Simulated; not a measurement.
# F2GeH2O: molecular dynamics

Aim: follow the molecule's vibrations and see whether its bonds hold. The start is relaxed first. Runs: 150 steps of 0.5 fs under a Nosé-Hoover thermostat at 1000 K; 150 steps of 0.5 fs at constant energy, with velocities drawn for 700 K. SMILES of the start: [OH][GeH]([F])[F].

Program: an electronic-structure code. Level of theory: RKS revPBE-D4/def2-SVP. These are calculated values, not measurements.

## 1. The structure to begin with

Bond lengths: Ge1–F2 1.680 Å, Ge1–H3 1.550 Å, Ge1–F4 1.679 Å, Ge1–O5 1.769 Å, O5–H6 1.010 Å. Angles: F2–Ge1–H3 109.5°, F2–Ge1–F4 109.5°, F2–Ge1–O5 109.5°, H3–Ge1–F4 109.5°, H3–Ge1–O5 109.5°, F4–Ge1–O5 109.5°, Ge1–O5–H6 109.5°.

Coordinates:

```xyz
6

Ge    0.0000    0.0000    0.0000
F     0.0000    0.0000    1.6800
H     1.4616    0.0000   -0.5162
F    -0.7913    1.3709   -0.5594
O    -0.8337   -1.4443   -0.5894
H    -1.2883   -1.9100    0.1830
```

## 2. Preparing the start

The input, input.yaml:

```yaml
crystal:
  periodic: [false, false, false]
  atoms:
    - { symbol: Ge, position_ang: [0.0, 0.0, 0.0] }
    - { symbol: F, position_ang: [0.0, 0.0, 1.68] }
    - { symbol: H, position_ang: [1.4616, 0.0, -0.5162] }
    - { symbol: F, position_ang: [-0.7913, 1.3709, -0.5594] }
    - { symbol: O, position_ang: [-0.8337, -1.4443, -0.5894] }
    - { symbol: H, position_ang: [-1.2883, -1.91, 0.183] }
basis:
  gaussian: { orbitals: def2-SVP }
hamiltonian:
  xc: revpbe
  dispersion: d4
relax:
  f_tol: 0.02
  max_steps: 40
```

Run with:

```sh
$ dft run input.yaml --threads 1 --pin off --max-ram 2048MiB --backend cpu --events-out ev --progress --plain --runs-dir out
```

Standard output (excerpt; [...] marks lines left out):

```text
Warning: RAYON_NUM_THREADS=1 ignored (pool sized by the plan → 1); use --threads N
[...]
Functional definition: revPBE
[...]
906 factors; their error is unknown
[...]
mean field -64013.88886523 eV, -2352.4670256249 hartree, gradient 4.8e-5 eV, S^2 0.000000; 0 other end points of the search recorded, 0 dependent functions left out
[...]
reference -64013.88890093 eV, -2352.4670269370 hartree; 30, 30 occupied and 54, 54 virtual orbitals, 906 factors
relax step   1: F+E_penalty+E_count = -64014.17017247 eV  Δ(F+E_penalty+E_count) = +0.000e0 eV  max|allowed force component| = 2.456e0 eV/Å  Δτ_max = 0.0000 Å  (26 SCF iters, accepted)
[...]
relax step   7: F+E_penalty+E_count = -64014.41973736 eV  Δ(F+E_penalty+E_count) = -2.303e-3 eV  max|allowed force component| = 1.505e-1 eV/Å  Δτ_max = 0.0493 Å  (26 SCF iters, accepted)
[...]
relax step   8: F+E_penalty+E_count = -64014.42063905 eV  Δ(F+E_penalty+E_count) = -9.017e-4 eV  max|allowed force component| = 8.842e-3 eV/Å  Δτ_max = 0.0126 Å  (25 SCF iters, accepted)
906 factors; their error is unknown
[...]
mean field -64014.14534993 eV, -2352.4764512637 hartree, gradient 5.5e-5 eV, S^2 0.000000; 1 other end points of the search recorded, 0 dependent functions left out
[...]
reference -64014.14538484 eV, -2352.4764525468 hartree; 30, 30 occupied and 54, 54 virtual orbitals, 906 factors
Total energy: -64014.42067396 eV, -2352.4865692354 hartree
Atom 0 at     0.088925    -0.063864     0.017606 Å, force    -0.001827     0.002423     0.002377 eV/Å
Atom 1 at     0.102026     0.084351     1.763797 Å, force     0.007405    -0.003342    -0.000051 eV/Å
Atom 2 at     1.499126     0.043584    -0.576843 Å, force    -0.008842     0.002963     0.005716 eV/Å
Atom 3 at    -0.938658     1.259302    -0.496812 Å, force     0.003548    -0.001002    -0.006768 eV/Å
Atom 4 at    -0.652667    -1.607817    -0.442010 Å, force     0.001704    -0.001577    -0.001508 eV/Å
Atom 5 at    -1.550451    -1.698956    -0.067738 Å, force    -0.001987     0.000534     0.000234 eV/Å
Dipole moment:     0.051504    -0.187568    -0.118691 e Å
```

It took 15 s on 1 thread of Intel Xeon 6975P-C (Granite Rapids), shared host; peak memory 0.14 GiB.

Relaxation path:

```csv
step,energy from step 1 (eV),largest force component (eV/Å)
1,0.0000,2.4558
2,-0.1761,1.0794
3,-0.2231,0.1559
4,-0.2243,0.7140
5,-0.2401,0.5193
6,-0.2473,0.1062
7,-0.2496,0.1505
8,-0.2505,0.0088
```

Step 1 is the start.

After: Bond lengths: Ge1–F2 1.753 Å, Ge1–H3 1.534 Å, Ge1–F4 1.753 Å, Ge1–O5 1.773 Å, O5–H6 0.977 Å. Angles: F2–Ge1–H3 111.9°, F2–Ge1–F4 103.5°, F2–Ge1–O5 109.6°, H3–Ge1–F4 111.9°, H3–Ge1–O5 110.2°, F4–Ge1–O5 109.6°, Ge1–O5–H6 111.5°.

## 3. Run 1

150 steps of 0.5 fs under a Nosé-Hoover thermostat at 1000 K, from the relaxed start.

The input, input.yaml:

```yaml
crystal:
  periodic: [false, false, false]
  atoms:
    - { symbol: Ge, position_ang: [0.088925, -0.063864, 0.017606] }
    - { symbol: F, position_ang: [0.102026, 0.084351, 1.763797] }
    - { symbol: H, position_ang: [1.499126, 0.043584, -0.576843] }
    - { symbol: F, position_ang: [-0.938658, 1.259302, -0.496812] }
    - { symbol: O, position_ang: [-0.652667, -1.607817, -0.44201] }
    - { symbol: H, position_ang: [-1.550451, -1.698956, -0.067738] }
basis:
  gaussian: { orbitals: def2-SVP }
hamiltonian:
  xc: revpbe
  dispersion: d4
md:
  timestep: 0.5
  n_steps: 150
  ensemble: nvt_nose_hoover
  temperature: 1000.0
  initial_velocities: maxwell_boltzmann
  seed: 742278
  nose_hoover: { tau: 100.0, chain_length: 5 }
```

Run with:

```sh
$ dft run input.yaml --threads 1 --pin off --max-ram 2048MiB --backend cpu --events-out ev --progress --plain --runs-dir out
```

Standard output (excerpt; [...] marks lines left out):

```text
Warning: RAYON_NUM_THREADS=1 ignored (pool sized by the plan → 1); use --threads N
[...]
[... 1 set-up line as earlier in the session ...]
[...]
906 factors; their error is unknown
[...]
mean field -64014.14535863 eV, -2352.4764515833 hartree, gradient 3.1e-5 eV, S^2 0.000000; 0 other end points of the search recorded, 0 dependent functions left out
[...]
reference -64014.14539348 eV, -2352.4764528643 hartree; 30, 30 occupied and 54, 54 virtual orbitals, 906 factors
md step     0: t =     0.00 fs  T =  1000.0 K  F+E_penalty+E_count = -64014.42064772 eV  E_kin = 0.517040 eV  conserved = -64013.90360772 eV  (26 SCF iters)
[...]
md step    19: t =     9.50 fs  T =   569.4 K  F+E_penalty+E_count = -64014.19700500 eV  E_kin = 0.294419 eV  conserved = -64013.90306133 eV  (26 SCF iters, 3 dispersion substeps)
[...]
md step    38: t =    19.00 fs  T =   565.0 K  F+E_penalty+E_count = -64014.19188839 eV  E_kin = 0.292128 eV  conserved = -64013.90259477 eV  (25 SCF iters, 3 dispersion substeps)
[...]
md step    57: t =    28.50 fs  T =   257.0 K  F+E_penalty+E_count = -64014.02828100 eV  E_kin = 0.132899 eV  conserved = -64013.90216633 eV  (26 SCF iters, 3 dispersion substeps)
[...]
md step    74: t =    37.00 fs  T =   230.9 K  F+E_penalty+E_count = -64014.01256973 eV  E_kin = 0.119405 eV  conserved = -64013.90288274 eV  (26 SCF iters, 3 dispersion substeps)
md step    75: t =    37.50 fs  T =   218.3 K  F+E_penalty+E_count = -64014.00535540 eV  E_kin = 0.112886 eV  conserved = -64013.90240792 eV  (26 SCF iters, 3 dispersion substeps)
```

## 4. The log goes on: dynamics from the start

Output, continued (excerpt; [...] marks lines left out):

```text
md step    76: t =    38.00 fs  T =   214.7 K  F+E_penalty+E_count = -64014.00298078 eV  E_kin = 0.110987 eV  conserved = -64013.90215078 eV  (26 SCF iters, 3 dispersion substeps)
[...]
md step    94: t =    47.00 fs  T =   361.9 K  F+E_penalty+E_count = -64014.07274074 eV  E_kin = 0.187123 eV  conserved = -64013.90207315 eV  (26 SCF iters, 3 dispersion substeps)
[...]
md step   112: t =    56.00 fs  T =   488.8 K  F+E_penalty+E_count = -64014.12501905 eV  E_kin = 0.252707 eV  conserved = -64013.90194696 eV  (26 SCF iters, 3 dispersion substeps)
[...]
md step   130: t =    65.00 fs  T =   551.5 K  F+E_penalty+E_count = -64014.13913154 eV  E_kin = 0.285123 eV  conserved = -64013.90167254 eV  (27 SCF iters, 3 dispersion substeps)
[...]
md step   149: t =    74.50 fs  T =   873.7 K  F+E_penalty+E_count = -64014.27380637 eV  E_kin = 0.451744 eV  conserved = -64013.90188246 eV  (25 SCF iters, 3 dispersion substeps)
[...]
md step   150: t =    75.00 fs  T =   896.9 K  F+E_penalty+E_count = -64014.28437011 eV  E_kin = 0.463726 eV  conserved = -64013.90236177 eV  (27 SCF iters, 3 dispersion substeps)
Total energy: -64014.28440487 eV, -2352.4815614385 hartree
Atom 0 at     0.109526    -0.076120     0.031442 Å, force     0.329097     1.129891     0.559378 eV/Å
Atom 1 at     0.135507     0.130079     1.813333 Å, force    -0.051572    -0.214521    -1.029115 eV/Å
Atom 2 at     1.598423     0.097186    -0.499208 Å, force    -0.815869    -0.183254     0.243961 eV/Å
Atom 3 at    -1.001051     1.183861    -0.544218 Å, force     0.454637    -0.169551     0.214707 eV/Å
Atom 4 at    -0.712413    -1.538818    -0.479788 Å, force     1.815718    -0.892556     0.146875 eV/Å
Atom 5 at    -1.640930    -1.404583    -0.582853 Å, force    -1.732012     0.329990    -0.135806 eV/Å
Dipole moment:     0.084720    -0.152032    -0.272512 e Å
```

Wall time 2.9 min (1 thread of Intel Xeon 6975P-C (Granite Rapids), shared host); peak memory 0.12 GiB.

## 5. The trajectory

One step in 11; energies are changes from step 0:

```csv
time (fs),T (K),potential energy change (meV/atom),conserved energy change (meV/atom)
0.0,1000,0.0,0.00
5.5,738,22.8,0.17
11.0,457,47.2,0.30
16.5,559,38.5,0.16
22.0,615,33.9,0.01
27.5,324,59.4,0.10
33.0,164,73.7,0.23
38.5,227,68.6,0.22
44.0,310,61.8,0.13
49.5,447,51.0,0.10
55.0,531,45.2,0.16
60.5,500,49.7,0.24
66.0,627,40.7,0.21
71.5,923,18.1,0.10
75.0,897,22.7,0.21
```

time (fs), T (K) and a bar:
```
      0.0       1000 ##############################
      3.5        852 ########################
      6.5        673 ##################
     10.0        520 ############
     13.0        541 #############
     16.5        559 #############
     19.5        548 #############
     23.0        552 #############
     26.0        377 #######
     29.5        250 ##
     32.5        201 
     36.0        233 #
     39.0        250 ##
     42.5        208 
     45.5        383 #######
     49.0        451 #########
     52.0        453 #########
     55.5        503 ###########
     58.5        533 ############
     62.0        584 ##############
     65.0        551 #############
     68.5        813 #######################
     71.5        923 ###########################
     75.0        897 ##########################
```

## 6. Frames from the trajectory

Extended XYZ, with forces in eV/Å:

```xyz
6
time_fs=9.5 T=569 dE=0.2236
Ge    0.079   -0.082    0.037    0.156   -0.714   -1.781
F     0.116    0.188    1.734    0.144   -0.282    0.979
H     1.433    0.193   -0.734   -0.428   -0.507    0.561
F    -0.906    1.254   -0.448   -0.686    0.495   -0.270
O    -0.661   -1.641   -0.530    1.655    0.874    0.007
H    -1.549   -1.896   -0.282   -0.840    0.135    0.503
6
time_fs=19.0 T=565 dE=0.2288
Ge    0.067   -0.107    0.040   -0.626   -0.094   -0.444
F     0.135    0.279    1.743    0.027   -0.638    0.319
H     1.383    0.022   -0.639    0.966   -0.054   -0.242
F    -0.901    1.268   -0.410   -0.486    0.143   -0.360
O    -0.633   -1.645   -0.604    1.559    0.892    0.233
H    -1.520   -1.810   -0.309   -1.439   -0.249    0.493
6
time_fs=28.0 T=288 dE=0.3756
Ge    0.056   -0.131    0.036    1.862    1.574    0.368
F     0.155    0.340    1.764   -0.207   -0.945   -0.637
H     1.562   -0.224   -0.488   -0.810    0.333    0.225
F    -0.915    1.286   -0.389    0.113   -0.560   -0.366
O    -0.602   -1.622   -0.643    0.574    0.111    0.189
H    -1.492   -1.692   -0.314   -1.533   -0.513    0.221
6
time_fs=37.5 T=218 dE=0.4153
Ge    0.058   -0.139    0.037    0.411    1.901    1.261
F     0.167    0.363    1.762   -0.344   -0.955   -0.608
H     1.539   -0.267   -0.297    0.195    0.216   -0.421
F    -0.927    1.283   -0.383    0.329   -0.717   -0.412
O    -0.608   -1.603   -0.652    1.263   -0.166   -0.112
H    -1.520   -1.784   -0.501   -1.854   -0.279    0.292
6
time_fs=47.0 T=362 dE=0.3479
Ge    0.067   -0.125    0.050   -0.259    0.379   -0.311
F     0.164    0.343    1.736   -0.186   -0.704    0.403
H     1.525   -0.131   -0.392    0.140   -0.027   -0.267
F    -0.926    1.250   -0.397   -0.052   -0.128   -0.470
O    -0.643   -1.610   -0.650    2.567    0.531    0.464
H    -1.559   -1.798   -0.692   -2.210   -0.052    0.182
6
time_fs=56.0 T=489 dE=0.2956
Ge    0.076   -0.106    0.060    0.896   -0.570   -2.198
F     0.154    0.294    1.727    0.052   -0.413    1.202
H     1.490    0.006   -0.655   -0.565   -0.145    0.586
F    -0.928    1.213   -0.429   -0.607    0.497   -0.423
O    -0.664   -1.617   -0.630    2.175    0.483    0.835
H    -1.602   -1.534   -0.679   -1.951    0.149   -0.001
6
time_fs=65.5 T=576 dE=0.2696
Ge    0.091   -0.091    0.051   -0.253   -0.149   -0.430
F     0.144    0.222    1.764    0.018   -0.358    0.244
H     1.383    0.066   -0.655    1.166    0.062   -0.169
F    -0.955    1.192   -0.483   -0.456    0.310   -0.125
O    -0.683   -1.593   -0.572    1.764    0.112    0.720
H    -1.572   -1.278   -0.581   -2.239    0.023   -0.240
6
time_fs=75.0 T=897 dE=0.1363
Ge    0.110   -0.076    0.031    0.329    1.130    0.559
F     0.136    0.130    1.813   -0.052   -0.214   -1.029
H     1.598    0.097   -0.499   -0.816   -0.183    0.244
F    -1.001    1.184   -0.544    0.455   -0.170    0.215
O    -0.712   -1.539   -0.480    1.816   -0.893    0.147
H    -1.641   -1.405   -0.583   -1.732    0.330   -0.136
```

On run 1: Against a set 1000 K the second half averages 532 K, going from 218 to 897 K over that half; 46 meV/atom has gone into potential energy, and a thermostat that acts over some 100 fs has not made it up in 75 fs. The conserved energy strays from its start by at most 0.32 meV/atom, 0.7 % of the mean kinetic energy, which is good for a step of 0.5 fs. The bonds all hold.

(Continued in part 2 of 2.)
